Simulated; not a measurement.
# Ca3CdF8: the cell at several levels of theory, part 3 of 3

The system is Ca3CdF8 built on the fluorite host prototype, a generated structure that needn't be the ground state.

Plane waves.

### Step 4. Relaxing with PBEsol

The cell of step 2 is the starting point.

File input.yaml:

```yaml
crystal:
  lattice:
    - [3.8951113975, -5.5044421826, 0.0]
    - [3.8951113975, 5.5044421826, 0.0]
    - [0.0, 0.0, 3.8896471116]
  atoms:
    - { symbol: Ca, position: [0.0, 0.5, 0.0] }
    - { symbol: F, position: [0.3752708069, 0.1251307027, 0.5] }
    - { symbol: F, position: [0.1251307027, 0.3752708069, 0.5] }
    - { symbol: Cd, position: [0.5, 0.5, 0.5] }
    - { symbol: F, position: [0.8746739486, 0.1253260514, 0.0] }
    - { symbol: F, position: [0.6249545241, 0.3750454759, 0.0] }
    - { symbol: Ca, position: [0.0, 0.0, 0.5] }
    - { symbol: F, position: [0.3750454759, 0.6249545241, 0.0] }
    - { symbol: F, position: [0.1253260514, 0.8746739486, 0.0] }
    - { symbol: Ca, position: [0.5, 0.0, 0.0] }
    - { symbol: F, position: [0.8748692973, 0.6247291931, 0.5] }
    - { symbol: F, position: [0.6247291931, 0.8748692973, 0.5] }
kpoints:
  mp_grid: { grid: [4, 4, 6] }
hamiltonian:
  xc: pbesol
scf:
  occupations: { method: fermi_dirac, width: 0.02 }
relax:
  f_tol: 0.005
  cell: {}
output:
  write_density: true
  write_potential: true
  elf: true
  volumetric_format: npy
```

What it wrote:

```text
Engine: dft, x86_64-unknown-linux-gnu
Pseudopotentials: kind: paw
Pseudopotential: Ca, paw, valence charge 10, recommended cutoff 420 eV (normal), Ca.paw
Pseudopotential: F, paw, valence charge 7, recommended cutoff 420 eV (normal), F.paw
Pseudopotential: Cd, paw, valence charge 20, recommended cutoff 420 eV (normal), Cd.paw
Functional definition: PBEsol
  exchange = pbesol_x
  correlation = pbesol_c
Crystal: 12 atoms, lattice volume = 166.791 Å³
Basis set: ecut = 420 eV, 3251 PW (Γ), exchange–correlation on 96×96×54 points (8 copies of the dense FFT grid, shifted against one another)
Bands: 65, of which v1, the nominal top of the filled ones, is band 53 counted from 1 (52 counted from 0)
Symmetry: 8 space group operations
Space group: Cmmm (ITA 65), of the structure as read, at distance tolerance 5.5e-5 Å
k-points: 28 of 96
Non-local potential: Ca, projectors of the file, l = 0: 3, l = 1: 2, l = 2: 2
Non-local potential: F, projectors of the file, l = 0: 2, l = 1: 2, l = 2: 1
Non-local potential: Cd, projectors of the file, l = 0: 3, l = 1: 2, l = 2: 2, l = 3: 1
PAW form: soft (Blöchl's): semilocal exchange-correlation on the pseudo side does not see the compensation charge
PAW frozen core: Ca, regenerated for the run's functional, and the local potential with it (the file was generated under x = pbe(κ = 0.804, μ = 0.2195149727645171), c = pbe(β = 0.06672455060314922))
PAW frozen core: F, regenerated for the run's functional, and the local potential with it (the file was generated under x = pbe(κ = 0.804, μ = 0.2195149727645171), c = pbe(β = 0.06672455060314922))
PAW frozen core: Cd, regenerated for the run's functional, and the local potential with it (the file was generated under x = pbe(κ = 0.804, μ = 0.2195149727645171), c = pbe(β = 0.06672455060314922))
PAW one-centre angular grid: Ca, 110 points (default); XC on 64 Gauss nodes
PAW one-centre angular grid: F, 110 points (default); XC on 64 Gauss nodes
PAW one-centre angular grid: Cd, 590 points (default); XC on 64 Gauss nodes
Initial density: superposition of atomic densities (neutral atoms: chi_scale 0, normalization atom), corrected by the library's trained network
Initial wavefunctions: pseudopotential atomic-orbital guess
Functional: x = pbesol(κ = 0.804, μ = 0.12345679012345678), c = pbesol(β = 0.046)
SCF iter   1: F=—  HF=-19988.467295 eV  |F-HF|=—  |Δ(HF+E_count)|=         —  Δρ=1.48e-2  dr2=2.33e-1  ethr=1.77e-3  ⟨swp⟩=9.1  Hψ=8487  notcnv=0  defer=10
preconditioner: auto → Resta (q_TF=auto, 2.530 Å⁻¹)  ε∞=3.7  [insulator: Δε(μ)=4.766 eV  Ē_g=16.739 eV  σ=0.020 eV  W_gap=1.00  n_scr=48 (ndim 8)  ℏωp=27.6 eV  f_vac=0.128  D(μ)=0.00/eV (n_scr^D=0)  ε∞_Penn≈3.7]
SCF iter   2: F=—  HF=-19988.401010 eV  |F-HF|=—  |Δ(HF+E_count)|=   6.63e-2  Δρ=2.89e-3  dr2=5.60e-3  ethr=2.20e-4  ⟨swp⟩=2.0  Hψ=3526  notcnv=0  defer=112
SCF iter   3: F=—  HF=-19988.400486 eV  |F-HF|=—  |Δ(HF+E_count)|=   5.24e-4  Δρ=1.03e-3  dr2=1.20e-3  ethr=5.28e-6  ⟨swp⟩=2.8  Hψ=3093  notcnv=0  defer=112
SCF iter   4: F=—  HF=-19988.400867 eV  |F-HF|=—  |Δ(HF+E_count)|=   3.81e-4  Δρ=2.91e-4  dr2=1.04e-4  ethr=1.13e-6  ⟨swp⟩=2.0  Hψ=3303  notcnv=0  defer=112
SCF iter   5: F=—  HF=-19988.400146 eV  |F-HF|=—  |Δ(HF+E_count)|=   7.22e-4  Δρ=9.38e-5  dr2=1.14e-5  ethr=9.85e-8  ⟨swp⟩=2.0  Hψ=3161  notcnv=0  defer=112
SCF iter   6: F=—  HF=-19988.400087 eV  |F-HF|=—  |Δ(HF+E_count)|=   5.82e-5  Δρ=3.77e-5  dr2=2.02e-6  ethr=1.08e-8  ⟨swp⟩=2.0  Hψ=3192  notcnv=0  defer=112
SCF iter   7: F=—  HF=-19988.400090 eV  |F-HF|=—  |Δ(HF+E_count)|=   2.58e-6  Δρ=1.14e-5  dr2=2.97e-7  ethr=1.90e-9  ⟨swp⟩=2.0  Hψ=2977  notcnv=0  defer=112
SCF iter   8: F=-19988.400091 eV  HF=-19988.400091 eV  |F-HF|=3.84e-8  |Δ(HF+E_count)|=   1.04e-6  Δρ=3.92e-6  dr2=1.97e-8  ethr=9.43e-11  ⟨swp⟩=9.0  Hψ=12016  notcnv=0
SCF 1 converged in 8 iterations: F = -19988.400091 eV  dr2 = 1.97e-8
relax step   1: F+E_penalty+E_count = -19988.40009113 eV  Δ(F+E_penalty+E_count) = +0.000e0 eV  max|allowed force component| = 5.196e-2 eV/Å  Δτ_max = 0.0000 Å  P = -4.116 GPa  Ω = 166.791 Å³  (8 SCF iters, dr2 threshold 1.00e-7 eV, accepted)
Crystal: 12 atoms, lattice volume = 159.060 Å³
Basis set: ecut = 420 eV, 3083 PW (Γ), exchange–correlation on 96×96×54 points (8 copies of the dense FFT grid, shifted against one another)
Initial density: handed on by an earlier stage of this run
Initial wavefunctions: those handed on with the density
iter 1 solved again at ethr=4.93e-5 eV; its pass at ethr=3.10e-3 eV (dr2=5.22e-2 eV) is discarded
SCF iter   1: F=—  HF=-19988.552537 eV  |F-HF|=—  |Δ(HF+E_count)|=         —  Δρ=4.73e-3  dr2=5.23e-2  ethr=4.93e-5  ⟨swp⟩=2.6  Hψ=7540  notcnv=0  defer=1
preconditioner: auto → Resta (q_TF=auto, 2.550 Å⁻¹)  ε∞=3.8  [insulator: Δε(μ)=5.132 eV  Ē_g=17.007 eV  σ=0.020 eV  W_gap=1.00  n_scr=48 (ndim 8)  ℏωp=28.2 eV  f_vac=0.110  D(μ)=0.00/eV (n_scr^D=0)  ε∞_Penn≈3.8]
SCF iter   2: F=—  HF=-19988.536441 eV  |F-HF|=—  |Δ(HF+E_count)|=   1.61e-2  Δρ=2.60e-3  dr2=1.09e-2  ethr=4.93e-5  ⟨swp⟩=3.3  Hψ=3158  notcnv=0  defer=1
SCF iter   3: F=—  HF=-19988.532884 eV  |F-HF|=—  |Δ(HF+E_count)|=   3.56e-3  Δρ=1.02e-3  dr2=2.54e-3  ethr=1.03e-5  ⟨swp⟩=2.5  Hψ=3233  notcnv=0  defer=224
SCF iter   4: F=—  HF=-19988.533109 eV  |F-HF|=—  |Δ(HF+E_count)|=   2.26e-4  Δρ=3.52e-4  dr2=2.37e-4  ethr=2.40e-6  ⟨swp⟩=2.0  Hψ=2578  notcnv=0  defer=224
SCF iter   5: F=—  HF=-19988.532881 eV  |F-HF|=—  |Δ(HF+E_count)|=   2.28e-4  Δρ=1.39e-4  dr2=3.22e-5  ethr=2.24e-7  ⟨swp⟩=2.0  Hψ=2533  notcnv=0  defer=224
SCF iter   6: F=—  HF=-19988.532945 eV  |F-HF|=—  |Δ(HF+E_count)|=   6.38e-5  Δρ=5.45e-5  dr2=4.02e-6  ethr=3.04e-8  ⟨swp⟩=2.0  Hψ=2407  notcnv=0  defer=224
SCF iter   7: F=—  HF=-19988.532955 eV  |F-HF|=—  |Δ(HF+E_count)|=   9.74e-6  Δρ=4.47e-5  dr2=1.91e-6  ethr=1.13e-9  ⟨swp⟩=9.0  Hψ=14167  notcnv=0
SCF iter   8: F=-19988.532955 eV  HF=-19988.532955 eV  |F-HF|=2.00e-7  |Δ(HF+E_count)|=   2.89e-7  Δρ=8.06e-6  dr2=6.83e-8  ethr=1.13e-9  ⟨swp⟩=8.6  Hψ=13146  notcnv=0
SCF 2 converged in 8 iterations: F = -19988.532955 eV  dr2 = 6.83e-8
relax step   2: F+E_penalty+E_count = -19988.53295515 eV  Δ(F+E_penalty+E_count) = -1.329e-1 eV  max|allowed force component| = 3.835e-2 eV/Å  Δτ_max = 0.0073 Å  P = +0.066 GPa  Ω = 159.060 Å³  energy of the carried Pulay correction = +3.097e-2 eV  (8 SCF iters, dr2 threshold 1.20e-6 eV, accepted)
Crystal: 12 atoms, lattice volume = 159.146 Å³
Basis set: ecut = 420 eV, 3087 PW (Γ), exchange–correlation on 96×96×54 points (8 copies of the dense FFT grid, shifted against one another)
iter 1 solved again at ethr=1.94e-7 eV; its pass at ethr=3.10e-3 eV (dr2=2.06e-4 eV) is discarded
SCF iter   1: F=—  HF=-19988.533040 eV  |F-HF|=—  |Δ(HF+E_count)|=         —  Δρ=5.69e-4  dr2=2.22e-4  ethr=1.94e-7  ⟨swp⟩=3.0  Hψ=6158  notcnv=0  defer=1
preconditioner: auto → Resta (q_TF=auto, 2.550 Å⁻¹)  ε∞=3.7  [insulator: Δε(μ)=5.176 eV  Ē_g=17.084 eV  σ=0.020 eV  W_gap=1.00  n_scr=48 (ndim 8)  ℏωp=28.2 eV  f_vac=0.116  D(μ)=0.00/eV (n_scr^D=0)  ε∞_Penn≈3.7]
SCF iter   2: F=—  HF=-19988.532969 eV  |F-HF|=—  |Δ(HF+E_count)|=   7.11e-5  Δρ=2.74e-4  dr2=4.60e-5  ethr=1.94e-7  ⟨swp⟩=2.0  Hψ=2507  notcnv=0
SCF iter   3: F=—  HF=-19988.532976 eV  |F-HF|=—  |Δ(HF+E_count)|=   6.90e-6  Δρ=6.27e-5  dr2=2.97e-6  ethr=4.34e-8  ⟨swp⟩=2.0  Hψ=2985  notcnv=0
SCF iter   4: F=—  HF=-19988.532975 eV  |F-HF|=—  |Δ(HF+E_count)|=   5.68e-7  Δρ=2.15e-5  dr2=2.95e-7  ethr=2.81e-9  ⟨swp⟩=2.0  Hψ=3065  notcnv=0
SCF iter   5: F=-19988.532975 eV  HF=-19988.532975 eV  |F-HF|=1.85e-8  |Δ(HF+E_count)|=   3.59e-9  Δρ=6.16e-6  dr2=4.88e-8  ethr=8.67e-11  ⟨swp⟩=7.9  Hψ=10482  notcnv=0
SCF 3 converged in 5 iterations: F = -19988.532975 eV  dr2 = 4.88e-8
relax step   3: F+E_penalty+E_count = -19988.53297536 eV  Δ(F+E_penalty+E_count) = -2.021e-5 eV  max|allowed force component| = 1.064e-2 eV/Å  Δτ_max = 0.0052 Å  P = -0.001 GPa  Ω = 159.146 Å³  energy of the carried Pulay correction = +3.062e-2 eV  (5 SCF iters, dr2 threshold 9.19e-8 eV, accepted)
[... 9 lines left out ...]
relax step   4: F+E_penalty+E_count = -19988.53298183 eV  Δ(F+E_penalty+E_count) = -6.470e-6 eV  max|allowed force component| = 5.265e-4 eV/Å  Δτ_max = 0.0010 Å  P = -0.002 GPa  Ω = 159.152 Å³  energy of the carried Pulay correction = +3.059e-2 eV  (5 SCF iters, dr2 threshold 7.08e-9 eV, accepted)
[... 12 lines left out ...]
relax step   5: F+E_penalty+E_count = -19988.51050223 eV  Δ(F+E_penalty+E_count) = +2.248e-2 eV  max|allowed force component| = 5.854e-4 eV/Å  Δτ_max = 0.0000 Å  P = -0.315 GPa  Ω = 159.152 Å³  stress off target by 3.19e-1 GPa  SCF on the basis re-selected at this cell (its energy is not comparable with the rows above)  (7 SCF iters)
[... 11 lines left out ...]
relax step   6: F+E_penalty+E_count = -19988.51305257 eV  Δ(F+E_penalty+E_count) = -2.550e-3 eV  max|allowed force component| = 2.231e-4 eV/Å  Δτ_max = 0.0003 Å  P = -0.011 GPa  Ω = 158.647 Å³  energy of the carried Pulay correction = +2.039e-3 eV  (5 SCF iters, dr2 threshold 2.54e-7 eV, accepted)
iter 1 solved again at ethr=5.66e-8 eV; its pass at ethr=3.10e-3 eV (dr2=6.00e-5 eV) is discarded
SCF iter   1: F=—  HF=-19988.510593 eV  |F-HF|=—  |Δ(HF+E_count)|=         —  Δρ=4.56e-5  dr2=7.84e-7  ethr=5.66e-8  ⟨swp⟩=3.5  Hψ=15494  notcnv=0
preconditioner: auto → Resta (q_TF=auto, 2.551 Å⁻¹)  ε∞=3.7  [insulator: Δε(μ)=5.196 eV  Ē_g=17.100 eV  σ=0.020 eV  W_gap=1.00  n_scr=48 (ndim 8)  ℏωp=28.3 eV  f_vac=0.120  D(μ)=0.00/eV (n_scr^D=0)  ε∞_Penn≈3.7]
SCF iter   2: F=—  HF=-19988.510923 eV  |F-HF|=—  |Δ(HF+E_count)|=   3.30e-4  Δρ=2.11e-5  dr2=3.30e-7  ethr=7.40e-10  ⟨swp⟩=2.0  Hψ=3277  notcnv=0
SCF iter   3: F=—  HF=-19988.510923 eV  |F-HF|=—  |Δ(HF+E_count)|=   9.91e-8  Δρ=1.06e-5  dr2=6.74e-8  ethr=3.11e-10  ⟨swp⟩=2.0  Hψ=2484  notcnv=0
SCF iter   4: F=—  HF=-19988.510923 eV  |F-HF|=—  |Δ(HF+E_count)|=   1.03e-7  Δρ=5.14e-6  dr2=1.80e-8  ethr=6.36e-11  ⟨swp⟩=2.0  Hψ=2415  notcnv=0
SCF iter   5: F=—  HF=-19988.510923 eV  |F-HF|=—  |Δ(HF+E_count)|=   2.91e-8  Δρ=1.73e-6  dr2=4.26e-9  ethr=1.69e-11  ⟨swp⟩=2.0  Hψ=3078  notcnv=0
SCF iter   6: F=—  HF=-19988.510923 eV  |F-HF|=—  |Δ(HF+E_count)|=   8.08e-9  Δρ=7.34e-7  dr2=7.44e-10  ethr=4.02e-12  ⟨swp⟩=2.0  Hψ=2893  notcnv=0
SCF iter   7: F=-19988.510923 eV  HF=-19988.510923 eV  |F-HF|=3.64e-12  |Δ(HF+E_count)|=   2.11e-9  Δρ=1.24e-7  dr2=1.71e-11  ethr=1.00e-12  ⟨swp⟩=5.4  Hψ=9615  notcnv=0
SCF 7 converged in 7 iterations: F = -19988.510923 eV  dr2 = 1.71e-11
relax step   7: F+E_penalty+E_count = -19988.51092331 eV  Δ(F+E_penalty+E_count) = +2.129e-3 eV  max|allowed force component| = 2.384e-4 eV/Å  Δτ_max = 0.0000 Å  P = -0.028 GPa  Ω = 158.647 Å³  stress off target by 4.79e-2 GPa  SCF on the basis re-selected at this cell (its energy is not comparable with the rows above)  (7 SCF iters)
basis re-selected at this cell: Δ(F+E_penalty+E_count) = +2.129e-3 eV, ΔP = -0.016 GPa vs the last step (what re-selecting the basis moved, of the pressure what is left beyond the Pulay correction that the steps carried, after the strain that the cell walked since its last selection, with what the two solves' SCF thresholds leave and, on support functions, any second-order correction that the steps lacked; it is no measure of the basis error at this ecutwfc). This SCF's stress stands 4.79e-2 GPa from its target on what of the cell is left free (relax.cell.stress_tol is 5.00e-2 GPa) and its largest allowed force component is 2.38e-4 eV/Å (relax.f_tol is 5.00e-3 eV/Å): within both
SCF converged after 7 iterations
Free energy (F): -19988.510923 eV
Harris-Foulkes:  -19988.510923 eV  (|F-HF|=3.64e-12)
Internal energy: -19988.510923 eV  (E = F + TS)
E sigma→0 (E₀):  -19988.510923 eV
Fermi energy:    6.813693 eV
--- Per-component energies (eV) ---
  E_band       = -1050.916793
  E_kinetic    = 2994.788858
  E_local      = -10075.335910  (includes V_loc(G=0)·N_el)
  E_nonlocal   = 823.838948
  E_hartree    = 4010.216935
  E_xc         = -1215.465683
  E_vxc        = -1547.971978  (∫ρ·V_xc dr)
  E_paw        = -8077.367898  (= ΣΔE_a)
  E_vpaw       = -1266.686877  (= ΣTr[D̂ρ^β])
  E_aug_tail   = 0.016154  (compensation charges beyond the density's cutoff)
  E_ewald      = -8450.240212
  E_core_change = 1.037884  (= ΣΔE_core)
  E_smearing   = -0.000000  (= −TS)
  E_closure    = -0.000000  (closes the sum)
  Σ components = -19988.510923   (vs F -19988.510923, Δ=0.00e0)
--- Forces (eV/Å), atoms counted from 1 ---
  atom   1  Ca     0.00000000     0.00000000     0.00000000
  atom   2  F      0.00007274     0.00008449     0.00000000
  atom   3  F      0.00007274    -0.00008449    -0.00000000
  atom   4  Cd     0.00000000     0.00000000     0.00000000
  atom   5  F      0.00000000     0.00023840     0.00000000
  atom   6  F     -0.00000000     0.00000446    -0.00000000
  atom   7  Ca    -0.00000000     0.00000000     0.00000000
  atom   8  F      0.00000000    -0.00000446     0.00000000
  atom   9  F     -0.00000000    -0.00023840    -0.00000000
  atom  10  Ca     0.00000000    -0.00000000     0.00000000
  atom  11  F     -0.00007274     0.00008449     0.00000000
  atom  12  F     -0.00007274    -0.00008449    -0.00000000
  max |Σ_I F_I| component: 8.67e-19 eV/Å
--- Stress (GPa, compression-positive) ---
       -0.022149       0.000000      -0.000000
        0.000000      -0.012663       0.000000
       -0.000000       0.000000      -0.047915
  P = ⅓ Tr σ = -0.0276 GPa (-0.276 kbar)
--- Band table (eV; the first three rows and the last of 28) ---
  k-point 0: bands = ["-93.8665", "-55.0053", "-55.0027", "-54.9986", "-31.6543", "-31.6085", "-31.6049", "-16.1441", "-15.9472", "-15.8936", "-15.8611", "-15.5390", "-15.5102", "-15.3824", "-15.0423", "-12.7896", "-12.7639", "-12.7216", "-12.7143", "-12.7063", "-12.7010", "-12.3309", "-12.3094", "-12.0575", "-0.7535", "-0.5999", "-0.5116", "-0.2814", "-0.0421", "1.1227", "1.9955", "2.0244", "2.0334", "2.1412", "2.1424", "2.2626", "2.5717", "2.6032", "2.6191", "2.6860", "2.8699", "2.9435", "3.0093", "3.1129", "3.1703", "3.1805", "3.3894", "3.7151", "3.7191", "3.7203", "3.9642", "4.0107", "4.1437", "9.3977", "12.3571", "13.3426", "13.3445", "13.4477", "13.5289", "13.5310", "14.0337", "14.0796", "14.1076", "14.1707", "14.2957"]
  k-point 1: bands = ["-93.8665", "-55.0053", "-55.0026", "-54.9989", "-31.6489", "-31.6071", "-31.6016", "-16.0643", "-15.9634", "-15.8784", "-15.8226", "-15.6070", "-15.5937", "-15.4888", "-15.0924", "-12.7585", "-12.7251", "-12.7148", "-12.6702", "-12.6121", "-12.6106", "-12.3875", "-12.3273", "-12.1327", "-0.6171", "-0.5155", "-0.4817", "-0.2700", "-0.1141", "1.0574", "1.8571", "1.9935", "2.0845", "2.1308", "2.2019", "2.2765", "2.2969", "2.3477", "2.4661", "2.9057", "2.9180", "2.9221", "2.9946", "3.2676", "3.3751", "3.4303", "3.4469", "3.6036", "3.6546", "3.7078", "3.8834", "3.9114", "4.1139", "9.8446", "12.4875", "13.0652", "13.1485", "13.4208", "13.5945", "13.6271", "13.7177", "14.1657", "14.3228", "14.3699", "14.5939"]
  k-point 2: bands = ["-93.8664", "-55.0052", "-55.0026", "-54.9996", "-31.6374", "-31.6052", "-31.5949", "-16.0009", "-15.8968", "-15.7988", "-15.7861", "-15.7826", "-15.7413", "-15.5765", "-15.2523", "-12.7657", "-12.7269", "-12.7204", "-12.4914", "-12.4586", "-12.4392", "-12.4109", "-12.3880", "-12.2806", "-0.4515", "-0.4206", "-0.2756", "-0.2421", "-0.1579", "0.9441", "1.6409", "1.6937", "1.8555", "2.0506", "2.1517", "2.3102", "2.4342", "2.4859", "2.5633", "2.7976", "2.8650", "2.9014", "2.9464", "3.1332", "3.3247", "3.3942", "3.6760", "3.7234", "3.7293", "3.7350", "3.7697", "4.0480", "4.0825", "10.8336", "12.6271", "12.6877", "12.9203", "13.4889", "13.5637", "13.8195", "13.8331", "14.0275", "14.1023", "14.3488", "14.4817"]
  k-point 27: bands = ["-93.8664", "-55.0052", "-55.0026", "-54.9999", "-31.6310", "-31.6048", "-31.5916", "-16.1607", "-16.1059", "-15.9365", "-15.7999", "-15.5445", "-15.5156", "-15.3827", "-15.3810", "-12.7872", "-12.7853", "-12.7795", "-12.7664", "-12.7218", "-12.4572", "-12.2442", "-12.1442", "-12.0404", "-0.4489", "-0.3984", "-0.3838", "-0.1138", "-0.0607", "0.7403", "1.5794", "1.7772", "2.0125", "2.0436", "2.3262", "2.3346", "2.6228", "2.6483", "2.6504", "2.6656", "2.7066", "2.9298", "2.9562", "3.0269", "3.0653", "3.1156", "3.1655", "3.6438", "3.8779", "3.9872", "3.9938", "4.0266", "4.1669", "11.3873", "12.5184", "12.5394", "13.5189", "13.5359", "13.7635", "13.9005", "13.9767", "14.0164", "14.1117", "14.3634", "14.3720"]
--- Relaxed structure (5 steps of the walk, 5 accepted, 2 SCFs on fresh bases) ---
  F+E_penalty+E_count = -19988.51092331 eV   max|allowed force component| = 2.384e-4 eV/Å   (the final SCF, on the basis selected at the relaxed cell)
  cell:  # Å, volume = 158.6472 Å³
    - [3.8305244313187714, -5.412683165848613, 1.0102808178457372e-17]
    - [3.8305244313187714, 5.412683165848613, -1.0102808178457372e-17]
    - [4.0827000795991215e-34, -7.139026507464215e-18, 3.82588223614381]
  atoms:
    - { symbol: Ca, position: [8.707167642601697e-37, 0.5, 0.0] }
    - { symbol: F, position: [0.3754571048096489, 0.12554350370852727, 0.5] }
    - { symbol: F, position: [0.12554350370852727, 0.3754571048096489, 0.5] }
    - { symbol: Cd, position: [0.5, 0.5, 0.5] }
    - { symbol: F, position: [0.874636599742634, 0.12536340025736598, 5.868007526078862e-21] }
    - { symbol: F, position: [0.6246741369290798, 0.37532586307092014, 4.405259344492201e-20] }
    - { symbol: Ca, position: [-4.92421455489509e-21, 4.924214554895138e-21, 0.5] }
    - { symbol: F, position: [0.37532586307092014, 0.6246741369290798, -4.405259344492172e-20] }
    - { symbol: F, position: [0.12536340025736598, 0.874636599742634, -5.868007526078862e-21] }
    - { symbol: Ca, position: [0.5, 8.707167642601697e-37, 0.0] }
    - { symbol: F, position: [0.8744564962914728, 0.6245428951903512, 0.5] }
    - { symbol: F, position: [0.6245428951903512, 0.8744564962914728, 0.5] }
```

It took 14 s on 1 × NVIDIA H100 80GB HBM3 with 2 threads of AMD EPYC 7R13 (Zen 3), shared host; peak host memory 1.1 GiB.

The path of the relaxation:

| step | energy change (meV/atom) | largest force (eV/Å) | pressure (GPa) | volume (Å³/atom) |
| --- | --- | --- | --- | --- |
| 1 | 0.0 | 0.0520 | -4.12 | 13.899 |
| 2 | -11.1 | 0.0383 | 0.07 | 13.255 |
| 3 | -11.1 | 0.0106 | 0.00 | 13.262 |
| 4 | -11.1 | 0.0005 | 0.00 | 13.263 |
| 5 | -9.2 | 0.0006 | -0.31 | 13.263 |
| 6 | -9.4 | 0.0002 | -0.01 | 13.221 |
| 7 | -9.2 | 0.0002 | -0.03 | 13.221 |

Steps 5, 7 solve the same cell on a plane-wave basis chosen anew, so the energy can jump there without a move.

The table lists every geometry solved, with passes on a fresh basis, whose energies don't compare exactly with the rows above.

```
                       before   after   change
                a (Å)   7.790   7.661  -1.66 %
                b (Å)  11.009  10.825  -1.67 %
                c (Å)   3.890   3.826  -1.64 %
     volume (Å³/atom)  13.899  13.221  -4.88 %
shortest distance (Å)   2.382   2.341  -1.72 %
          space group    Cmmm    Cmmm     same
```

### Step 5. All levels compared

The summary covers parts 1 to 3.

```
 level  a (Å)   b (Å)  c (Å)  volume (Å³/atom)  space group  SCF geometries
   PBE  7.790  11.009  3.890            13.899         Cmmm               8
r2SCAN  7.679  10.854  3.835            13.318         Cmmm               5
PBEsol  7.661  10.825  3.826            13.221         Cmmm               7
```

What this shows: The first relaxation changed the volume by +6.2 % from the start. The volume runs from PBEsol (least) to PBE (most), a spread of 5.1 %, or 1.7 % in length if all axes shared it alike.
